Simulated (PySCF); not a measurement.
# DyF₂+: ligand-field states

Aim: compute the ligand-field states of DyF₂+.

Programs: PySCF 2.14.0, with routines of our own; each step states its level. All values are computed. Atoms count from 0.

## Step 1: The starting structure

3 atoms, charge 1, states of the metal's open shell are computed; geometry from: model geometry, bond lengths from ionic radii.

## Step 2: Ligand-field states: state-averaged CASSCF

Job settings and geometry (Å):

```
{"job": {"kind": "lf", "basis": {"metal": "x2c-TZVPall", "ligand": "x2c-SVPall"}, "nevpt": false, "roots": {"6": 21, "4": 128, "2": 130}}, "charge": 1, "metal": "Dy", "open_shell": "f9"}
Dy     0.000000     0.000000     0.000000
F      0.000000     0.000000     1.972000
F      0.000000     0.000000    -1.972000
```

Level: state-averaged CASSCF of the metal f shell, state-interaction spin-orbit coupling.

Run with:

```bash
$ OMP_NUM_THREADS=1 python lf_run.py task.json out
```

The driver reads the jobs from task.json and runs them one after another.

Log:

```text
basis functions 132, electrons 83, active (9e, 7o)
stage 1: DIIS on the effective Fock matrix, level shift 0.30
cycle   1  E = -12345.8597225065  dE = -1.235e+04  max|g| = 3.342e+00
cycle   2  E = -12348.8029850961  dE = -2.943e+00  max|g| = 3.093e+00
cycle   3  E = -12348.4210517878  dE =  3.819e-01  max|g| = 3.151e+00
cycle   4  E = -12351.6754672969  dE = -3.254e+00  max|g| = 3.300e-01
cycle   5  E = -12351.7648660148  dE = -8.940e-02  max|g| = 1.670e-01
cycle   6  E = -12351.8388272002  dE = -7.396e-02  max|g| = 7.927e-02
cycle   7  E = -12351.7835481098  dE =  5.528e-02  max|g| = 2.628e-01
cycle   8  E = -12351.4126324072  dE =  3.709e-01  max|g| = 6.315e-01
cycle   9  E = -12350.7130894296  dE =  6.995e-01  max|g| = 1.003e+00
cycle  10  E = -12349.8701074332  dE =  8.430e-01  max|g| = 1.187e+00
cycle  11  E = -12348.9056142852  dE =  9.645e-01  max|g| = 1.567e+00
cycle  12  E = -12349.5281474697  dE = -6.225e-01  max|g| = 1.236e+00
cycle  13  E = -12349.7177235696  dE = -1.896e-01  max|g| = 1.237e+00
cycle  14  E = -12349.8184726840  dE = -1.007e-01  max|g| = 1.285e+00
cycle  15  E = -12349.7270458679  dE =  9.143e-02  max|g| = 1.300e+00
stage 2: quasi-Newton rotations from the point of smallest gradient
cycle  17  E = -12351.8418946721  dE = -3.067e-03  max|g| = 1.238e-01
cycle  18  E = -12351.8477613807  dE = -5.867e-03  max|g| = 1.269e-02
cycle  19  E = -12351.8478050731  dE = -4.369e-05  max|g| = 2.639e-03
cycle  20  E = -12351.8478104016  dE = -5.328e-06  max|g| = 1.289e-03
cycle  21  E = -12351.8478109846  dE = -5.831e-07  max|g| = 2.507e-04
cycle  22  E = -12351.8478110142  dE = -2.958e-08  max|g| = 4.384e-05
cycle  23  E = -12351.8478110162  dE = -1.959e-09  max|g| = 1.111e-05
cycle  24  E = -12351.8478110163  dE = -1.146e-10  max|g| = 1.538e-06
converged average energy = -12351.8478110163

 mult deg   label        CASSCF/cm-1   NEVPT2/cm-1
   6   2   6Hu                 0.0
   6   2   6Gammau          1855.2
   6   1   6Sigmau+         2971.3
   6   2   6Piu             3172.8
   6   2   6Phiu            3592.3
   6   2   6Deltau          3664.9
   6   1   6Sigmau+         9680.2
   6   2   6Piu            10228.0
   6   2   6Phiu           10576.0
   6   2   6Deltau         10857.2
   4   2   4Iu             25353.0
   4   2   4Phiu           26097.3
   4   2   4Deltau         26113.1
   4   2   4Piu            26283.1
   4   1   4Sigmau+        26366.4
   4   2   4Hu             26507.6
   4   2   4Gammau         26650.3
   4   2   4Phiu           26927.6
   4   2   4Deltau         27117.6
   4   2   4Gammau         27167.3
   4   2   4Piu            27232.0
   4   1   4Sigmau+        27293.4
   4   2   4Hu             27326.5
   4   1   4Sigmau-        27383.7
   4   2   4Piu            27514.9
   4   2   4Gammau         27597.5
   4   2   4Deltau         27695.9
   4   2   4Iu             27781.3
   4   2   4Ku             27967.6
   4   2   4Phiu           27989.0
   4   2   4Mu             28091.0
   4   2   4Lu             28339.1
   4   2   4Phiu           28627.2
   4   1   4Sigmau-        29196.7
   4   2   4Piu            29315.2
   4   2   4Deltau         29933.1
   4   2   4Iu             31073.2
   4   2   4Hu             31373.0
   4   2   4Ku             31606.7
   4   2   4Gammau         31859.8
   4   1   4Sigmau+        32003.1
   4   2   4Phiu           32037.8
   4   2   4Piu            32080.2
   4   2   4Deltau         32134.5
   4   1   4Sigmau-        33725.7
   4   2   4Piu            33739.9
   4   2   4Gammau         33785.6
   4   2   4Hu             33807.2
   4   4   4L              33833.4
   4   2   4Iu             33891.5
   4   2   4Ku             33987.8
   4   2   4Lu             34170.9
   6   1   6Sigmau+        34440.0
   4   2   4Piu            34980.5
   4   2   4Deltau         35082.8
   4   1   4Sigmau-        35196.0
   4   2   4Hu             36320.8
   4   2   4Phiu           36827.5
   4   2   4Deltau         36850.8
   4   2   4Piu            36949.8

spin-orbit levels / cm-1
      0.00  x2  6Hu 0.95 4Iu 0.04
    979.51  x2  6Hu 0.58 6Gammau 0.37
   1959.23  x2  6Gammau 0.48 6Hu 0.32 6Phiu 0.15
   2814.82  x2  6Gammau 0.38 6Phiu 0.33 6Hu 0.12
   3239.74  x2  6Piu 0.46 6Sigmau+ 0.39 6Deltau 0.09
   3314.09  x2  6Piu 0.44 6Sigmau+ 0.27 6Deltau 0.19
   3319.53  x2  6Deltau 0.33 6Phiu 0.31 6Gammau 0.15
   3402.35  x2  6Piu 0.35 6Deltau 0.33 6Phiu 0.13
   4303.12  x2  6Gammau 0.59 6Hu 0.38
   5052.06  x2  6Hu 0.55 6Phiu 0.35 6Gammau 0.06
   5536.65  x2  6Hu 0.45 6Deltau 0.31 6Phiu 0.13
   5911.75  x2  6Gammau 0.33 6Piu 0.27 6Hu 0.20
   6409.60  x2  6Phiu 0.27 6Sigmau+ 0.24 6Gammau 0.24
   6726.76  x2  6Deltau 0.27 6Sigmau+ 0.27 6Piu 0.20
   6813.80  x2  6Piu 0.52 6Deltau 0.36 6Phiu 0.05
   7621.71  x2  6Deltau 0.34 6Hu 0.34 6Gammau 0.23
   7724.41  x2  6Phiu 0.45 6Gammau 0.41 6Hu 0.10
   7870.27  x2  6Hu 0.46 6Piu 0.28 6Phiu 0.20
   8308.66  x2  6Sigmau+ 0.27 6Gammau 0.27 6Hu 0.23
   8943.46  x2  6Piu 0.46 6Phiu 0.25 6Gammau 0.24
   9349.78  x2  6Deltau 0.47 6Sigmau+ 0.18 6Phiu 0.17
   9587.88  x2  6Gammau 0.28 6Hu 0.24 6Deltau 0.21
   9767.25  x2  6Hu 0.49 6Sigmau+ 0.19 6Phiu 0.14
  10009.16  x2  6Phiu 0.44 6Gammau 0.27 6Deltau 0.18
  10532.13  x2  6Gammau 0.36 6Piu 0.32 6Deltau 0.18
  11033.65  x2  6Gammau 0.26 6Piu 0.24 6Hu 0.17
  11149.31  x2  6Deltau 0.31 6Phiu 0.30 6Piu 0.22
  11647.00  x2  6Phiu 0.37 6Deltau 0.26 6Gammau 0.18
  11926.02  x2  6Piu 0.32 6Sigmau+ 0.25 6Gammau 0.21
  12157.16  x2  6Sigmau+ 0.50 6Piu 0.42 6Deltau 0.04
```

It took 17 s on 1 thread of Arm Neoverse V2, shared host; peak memory 0.45 GiB.

Key values:

| quantity | value |
| --- | --- |
| spin-orbit constant ζ | 1942 cm⁻¹ |

Powder susceptibility:

| T (K) | χT (cm³ K/mol) | μ(eff) |
| --- | --- | --- |
| 2 | 12.400 | 9.96 |
| 5 | 12.408 | 9.96 |
| 10 | 12.421 | 9.97 |
| 20 | 12.447 | 9.98 |
| 30 | 12.473 | 9.99 |
| 50 | 12.526 | 10.01 |
| 75 | 12.591 | 10.03 |
| 100 | 12.657 | 10.06 |
| 150 | 12.788 | 10.11 |
| 200 | 12.916 | 10.16 |
| 250 | 13.036 | 10.21 |
| 300 | 13.146 | 10.25 |

Orbitals, density, ELF and potential are computed afterwards from the orbital file.

The spin density lies nearest to Dy0 99 %.

## Step 3: Ligand-field states: state-averaged CASSCF (bond angle at 170°)

Job settings and geometry (Å):

```
{"job": {"kind": "lf", "basis": {"metal": "x2c-TZVPall", "ligand": "x2c-SVPall"}, "nevpt": false, "roots": {"6": 21, "4": 128, "2": 130}, "reuse": true}, "charge": 1, "metal": "Dy", "open_shell": "f9"}
Dy     0.000000     0.000000     0.000000
F      0.171871     0.000000     1.964496
F      0.171871     0.000000    -1.964496
```

Method: state-averaged CASSCF of the metal f shell, state-interaction spin-orbit coupling.

Log:

```text
basis functions 132, electrons 83, active (9e, 7o)
start from the orbitals of the previous structure
stage 1: DIIS on the effective Fock matrix, level shift 0.30
cycle   1  E = -12351.3151879519  dE = -1.235e+04  max|g| = 1.530e+01
cycle   2  E = -12351.8054506639  dE = -4.903e-01  max|g| = 2.965e-01
cycle   3  E = -12351.2682234386  dE =  5.372e-01  max|g| = 6.625e-01
cycle   4  E = -12350.0611556403  dE =  1.207e+00  max|g| = 1.244e+00
cycle   5  E = -12348.0301438115  dE =  2.031e+00  max|g| = 1.702e+00
cycle   6  E = -12346.2987318646  dE =  1.731e+00  max|g| = 2.143e+00
cycle   7  E = -12345.0295329398  dE =  1.269e+00  max|g| = 2.590e+00
cycle   8  E = -12345.1276184669  dE = -9.809e-02  max|g| = 2.563e+00
cycle   9  E = -12345.9104345831  dE = -7.828e-01  max|g| = 2.434e+00
cycle  10  E = -12346.8260050351  dE = -9.156e-01  max|g| = 2.246e+00
cycle  11  E = -12348.6514025500  dE = -1.825e+00  max|g| = 1.715e+00
cycle  12  E = -12349.8759686752  dE = -1.225e+00  max|g| = 1.319e+00
cycle  13  E = -12350.5149698435  dE = -6.390e-01  max|g| = 1.024e+00
cycle  14  E = -12350.8378231528  dE = -3.229e-01  max|g| = 7.918e-01
cycle  15  E = -12351.3359690395  dE = -4.981e-01  max|g| = 2.647e-01
stage 2: quasi-Newton rotations from the point of smallest gradient
cycle  17  E = -12351.4697234559  dE = -1.338e-01  max|g| = 2.685e-01
cycle  18  E = -12351.5625262122  dE = -9.280e-02  max|g| = 2.732e-01
cycle  20  E = -12351.7058958992  dE = -1.434e-01  max|g| = 2.186e-01
cycle  21  E = -12351.8038054986  dE = -9.791e-02  max|g| = 1.827e-01
cycle  23  E = -12351.8309933002  dE = -2.719e-02  max|g| = 2.082e-01
cycle  24  E = -12351.8485681330  dE = -1.757e-02  max|g| = 4.215e-02
cycle  25  E = -12351.8489364550  dE = -3.683e-04  max|g| = 9.366e-03
cycle  26  E = -12351.8490019452  dE = -6.549e-05  max|g| = 2.421e-03
cycle  27  E = -12351.8490070793  dE = -5.134e-06  max|g| = 6.672e-04
cycle  28  E = -12351.8490079474  dE = -8.681e-07  max|g| = 3.433e-04
cycle  29  E = -12351.8490080374  dE = -8.999e-08  max|g| = 6.355e-05
cycle  30  E = -12351.8490080451  dE = -7.643e-09  max|g| = 2.230e-05
cycle  31  E = -12351.8490080461  dE = -1.039e-09  max|g| = 4.732e-06
converged average energy = -12351.8490080461

 mult deg   label        CASSCF/cm-1   NEVPT2/cm-1
   6   1   6B2                 0.0
   6   1   6A1                 0.0
   6   1   6B1              1821.2
   6   1   6A2              1821.2
   6   1   6B1              2941.2
   6   1   6A1              3130.4
   6   1   6B2              3133.9
   6   1   6B2              3500.8
   6   1   6A1              3500.8
   6   1   6B1              3591.7
   6   1   6A2              3591.8
   6   1   6B1              9636.3
   6   1   6A1             10150.5
   6   1   6B2             10163.5
   6   1   6B2             10513.1
   6   1   6A1             10513.1
   6   1   6B1             10765.9
   6   1   6A2             10766.0
   4   1   4B1             25362.8
   4   1   4A2             25362.8
   4   1   4B2             26111.3
   4   1   4A1             26111.3
   4   1   4B1             26128.2
   4   1   4A2             26128.2
   4   1   4B2             26277.3
   4   1   4A1             26286.7
   4   1   4B1             26357.3
   4   1   4B2             26474.6
   4   1   4A1             26474.6
   4   1   4B1             26645.3
   4   1   4A2             26645.3
   4   1   4B2             26886.4
   4   1   4A1             26886.4
   4   1   4B1             27068.6
   4   1   4A2             27068.7
   4   1   4B1             27112.3
   4   1   4A2             27112.3
   4   1   4A1             27177.4
   4   1   4B2             27186.8
   4   1   4B1             27237.5
   4   1   4B2             27280.6
   4   1   4A1             27280.6
   4   1   4A2             27348.3
   4   1   4A1             27463.7
   4   1   4B2             27467.5
   4   1   4B1             27558.4
   4   1   4A2             27558.4
   4   1   4B1             27640.3
   4   1   4A2             27640.3
   4   1   4B1             27719.9
   4   1   4A2             27719.9
   4   1   4B2             27909.5
   4   1   4A1             27909.5
   4   1   4B2             27917.2
   4   1   4A1             27917.2
   4   1   4B2             28050.0
   4   1   4A1             28050.0
   4   1   4B1             28277.4
   4   1   4A2             28277.4
   4   1   4B2             28577.9

spin-orbit levels / cm-1
      0.00  x2  6B2 0.48 6A1 0.48
    965.60  x2  6A1 0.29 6B2 0.29 6B1 0.19
   1926.71  x2  6A2 0.24 6B1 0.24 6A1 0.15
   2759.88  x2  6A2 0.19 6B1 0.19 6A1 0.17
   3194.51  x2  6B1 0.39 6B2 0.24 6A1 0.22
   3248.42  x2  6A2 0.16 6B1 0.15 6B2 0.13
   3265.89  x2  6B1 0.23 6A1 0.22 6B2 0.16
   3340.87  x2  6A1 0.18 6B1 0.17 6A2 0.17
   4282.34  x2  6A2 0.29 6B1 0.29 6B2 0.19
   5016.76  x2  6B2 0.28 6A1 0.28 6A1 0.18
   5496.77  x2  6A1 0.22 6B2 0.22 6B1 0.16
   5875.91  x2  6A2 0.17 6B1 0.17 6B2 0.14
   6359.54  x2  6B1 0.24 6B2 0.14 6A1 0.14
   6668.67  x2  6B1 0.27 6B1 0.13 6A2 0.13
   6758.22  x2  6A1 0.26 6B2 0.26 6A2 0.18
   7587.30  x2  6B2 0.17 6A1 0.17 6B1 0.17
   7665.51  x2  6A1 0.22 6B2 0.22 6B1 0.21
   7840.42  x2  6A1 0.23 6B2 0.23 6B2 0.14
   8277.39  x2  6B1 0.28 6B1 0.14 6A2 0.14
   8893.21  x2  6A1 0.23 6B2 0.23 6A1 0.12
   9286.53  x2  6A2 0.23 6B1 0.23 6B1 0.18
   9554.80  x2  6A2 0.14 6B1 0.14 6B2 0.12
   9744.23  x2  6A1 0.24 6B2 0.24 6B1 0.19
   9950.71  x2  6A1 0.22 6B2 0.22 6B1 0.14
  10491.87  x2  6B1 0.18 6A2 0.18 6A1 0.16
  11001.93  x2  6B1 0.13 6B1 0.13 6A2 0.13
  11086.77  x2  6A2 0.15 6B1 0.15 6B2 0.15
  11593.58  x2  6A1 0.18 6B2 0.18 6B1 0.13
  11886.58  x2  6B1 0.25 6A1 0.16 6B2 0.16
  12104.94  x2  6B1 0.49 6A1 0.22 6B2 0.21
```

Wall time 13 s (1 thread of Arm Neoverse V2, shared host); peak memory 0.45 GiB.

Warnings kept with the result: spin Hamiltonian not valid, low-lying orbital states.

In short:

| quantity | value |
| --- | --- |
| spin-orbit constant ζ | 1942 cm⁻¹ |

Powder susceptibility:

| T (K) | χT (cm³ K/mol) | μ(eff) |
| --- | --- | --- |
| 2 | 12.400 | 9.96 |
| 20 | 12.447 | 9.98 |
| 100 | 12.660 | 10.06 |
| 300 | 13.154 | 10.26 |

## Step 4: Ligand-field states: state-averaged CASSCF (bond angle at 160°)

Settings changed since step 3:

```diff
@@ -2,3 +2,3 @@
 Dy     0.000000     0.000000     0.000000
-F      0.171871     0.000000     1.964496
-F      0.171871     0.000000    -1.964496
+F      0.342434     0.000000     1.942041
+F      0.342434     0.000000    -1.942041
```

Method: state-averaged CASSCF of the metal f shell, state-interaction spin-orbit coupling.

Log:

```text
basis functions 132, electrons 83, active (9e, 7o)
start from the orbitals of the previous structure
stage 1: DIIS on the effective Fock matrix, level shift 0.30
cycle   1  E = -12351.3198830940  dE = -1.235e+04  max|g| = 1.594e+01
cycle   2  E = -12351.8083533319  dE = -4.885e-01  max|g| = 2.840e-01
cycle   3  E = -12351.1988985987  dE =  6.095e-01  max|g| = 6.647e-01
cycle   4  E = -12349.7909459132  dE =  1.408e+00  max|g| = 1.334e+00
cycle   5  E = -12346.8753658357  dE =  2.916e+00  max|g| = 1.921e+00
cycle   6  E = -12344.8954424722  dE =  1.980e+00  max|g| = 2.417e+00
cycle   7  E = -12343.3837501093  dE =  1.512e+00  max|g| = 2.867e+00
cycle   8  E = -12343.0401006138  dE =  3.436e-01  max|g| = 2.999e+00
cycle   9  E = -12345.9690834842  dE = -2.929e+00  max|g| = 2.187e+00
cycle  10  E = -12348.1842706171  dE = -2.215e+00  max|g| = 1.742e+00
cycle  11  E = -12348.9555974161  dE = -7.713e-01  max|g| = 1.606e+00
cycle  12  E = -12349.2341637350  dE = -2.786e-01  max|g| = 1.525e+00
cycle  13  E = -12350.5143015766  dE = -1.280e+00  max|g| = 1.017e+00
cycle  14  E = -12351.4587299140  dE = -9.444e-01  max|g| = 3.895e-01
cycle  15  E = -12351.6909393640  dE = -2.322e-01  max|g| = 3.038e-01
stage 2: quasi-Newton rotations from the point of smallest gradient
cycle  17  E = -12351.8502942967  dE = -4.194e-02  max|g| = 3.286e-02
cycle  18  E = -12351.8519107439  dE = -1.616e-03  max|g| = 2.130e-02
cycle  19  E = -12351.8521784343  dE = -2.677e-04  max|g| = 5.891e-03
cycle  20  E = -12351.8522094532  dE = -3.102e-05  max|g| = 1.975e-03
cycle  21  E = -12351.8522133166  dE = -3.863e-06  max|g| = 1.840e-03
cycle  22  E = -12351.8522149418  dE = -1.625e-06  max|g| = 2.347e-04
cycle  23  E = -12351.8522150029  dE = -6.112e-08  max|g| = 6.910e-05
cycle  24  E = -12351.8522150103  dE = -7.347e-09  max|g| = 1.604e-05
cycle  25  E = -12351.8522150106  dE = -3.001e-10  max|g| = 2.690e-06
converged average energy = -12351.8522150106

 mult deg   label        CASSCF/cm-1   NEVPT2/cm-1
   6   1   6B2                 0.0
   6   1   6A1                 0.0
   6   1   6B1              1721.9
   6   1   6A2              1721.9
   6   1   6B1              2852.8
   6   1   6A1              3002.3
   6   1   6B2              3013.9
   6   1   6A1              3249.3
   6   1   6B2              3249.9
   6   1   6B1              3384.3
   6   1   6A2              3384.9
   6   1   6B1              9511.7
   6   1   6A1              9933.4
   6   1   6B2              9982.1
   6   1   6A1             10337.6
   6   1   6B2             10337.8
   6   1   6B1             10513.7
   6   1   6A2             10514.5
   4   1   4B1             25381.2
   4   1   4A2             25381.2
   4   1   4B2             26141.7
   4   1   4A1             26141.7
   4   1   4B1             26160.7
   4   1   4A2             26160.7
   4   1   4B2             26257.5
   4   1   4A1             26286.0
   4   1   4B1             26327.0
   4   1   4B2             26375.5
   4   1   4A1             26375.5
   4   1   4B1             26619.8
   4   1   4A2             26619.8
   4   1   4B2             26764.9
   4   1   4A1             26764.9
   4   1   4B1             26917.3
   4   1   4A2             26920.3
   4   1   4B1             26959.2
   4   1   4A2             26960.3
   4   1   4A1             27017.4
   4   1   4B2             27060.7
   4   1   4B1             27088.9
   4   1   4A1             27151.6
   4   1   4B2             27151.7
   4   1   4A2             27245.6
   4   1   4A1             27323.1
   4   1   4B2             27332.3
   4   1   4B1             27433.9
   4   1   4A2             27433.9
   4   1   4B1             27493.3
   4   1   4A2             27493.3
   4   1   4B1             27549.6
   4   1   4A2             27549.6
   4   1   4B2             27682.9
   4   1   4A1             27682.9
   4   1   4B2             27763.4
   4   1   4A1             27763.4
   4   1   4B2             27936.1
   4   1   4A1             27936.1
   4   1   4B1             28099.7
   4   1   4A2             28099.7
   4   1   4A1             28438.4

spin-orbit levels / cm-1
      0.00  x2  6B2 0.48 6A1 0.48
    924.50  x2  6A1 0.28 6B2 0.28 6A2 0.20
   1830.58  x2  6B1 0.24 6A2 0.24 6A1 0.14
   2599.37  x2  6B1 0.18 6A2 0.18 6A1 0.17
   3047.90  x2  6B1 0.17 6A2 0.14 6B2 0.14
   3062.31  x2  6B1 0.38 6B2 0.25 6A1 0.20
   3124.74  x2  6B1 0.23 6A1 0.22 6B2 0.14
   3167.02  x2  6A1 0.18 6B1 0.17 6A2 0.17
   4223.14  x2  6A2 0.28 6B1 0.28 6A1 0.20
   4915.91  x2  6A1 0.28 6B2 0.28 6A1 0.18
   5384.38  x2  6B2 0.21 6A1 0.21 6B1 0.16
   5771.18  x2  6B1 0.17 6A2 0.17 6B2 0.14
   6215.08  x2  6B1 0.24 6B2 0.14 6A1 0.14
   6500.12  x2  6B1 0.26 6B1 0.13 6A2 0.13
   6601.47  x2  6A1 0.24 6B2 0.22 6A2 0.18
   7490.07  x2  6A1 0.18 6B2 0.18 6B1 0.17
   7502.94  x2  6B1 0.22 6A2 0.22 6A1 0.20
   7755.28  x2  6B2 0.22 6A1 0.22 6B2 0.14
   8185.82  x2  6B1 0.28 6A2 0.14 6B1 0.14
   8746.95  x2  6B2 0.24 6A1 0.24 6B2 0.12
   9107.38  x2  6A2 0.23 6B1 0.23 6B1 0.17
   9461.75  x2  6A1 0.13 6B2 0.13 6A2 0.13
   9677.28  x2  6B2 0.24 6A1 0.24 6B1 0.19
   9785.47  x2  6A1 0.21 6B2 0.20 6B1 0.14
  10373.82  x2  6B1 0.18 6A2 0.18 6A1 0.16
  10909.72  x2  6A1 0.16 6B2 0.16 6A2 0.15
  10912.98  x2  6A2 0.13 6B1 0.13 6B1 0.13
  11439.96  x2  6A1 0.18 6B2 0.18 6B1 0.13
  11771.70  x2  6B1 0.25 6A1 0.16 6B2 0.15
  11957.34  x2  6B1 0.48 6A1 0.24 6B2 0.19
```

Run time: 12 s. Hardware: 1 thread of Arm Neoverse V2, shared host; peak memory 0.45 GiB.

Warnings kept with the result: spin Hamiltonian not valid, low-lying orbital states.

Key values:

```
             quantity      value
spin-orbit constant ζ  1942 cm⁻¹
```

Powder susceptibility:

```
T (K)  χT (cm³ K/mol)  μ(eff)
    2          12.399    9.96
   20          12.448    9.98
  100          12.670   10.07
  300          13.179   10.27
```

(Continued in part 2 of 2.)
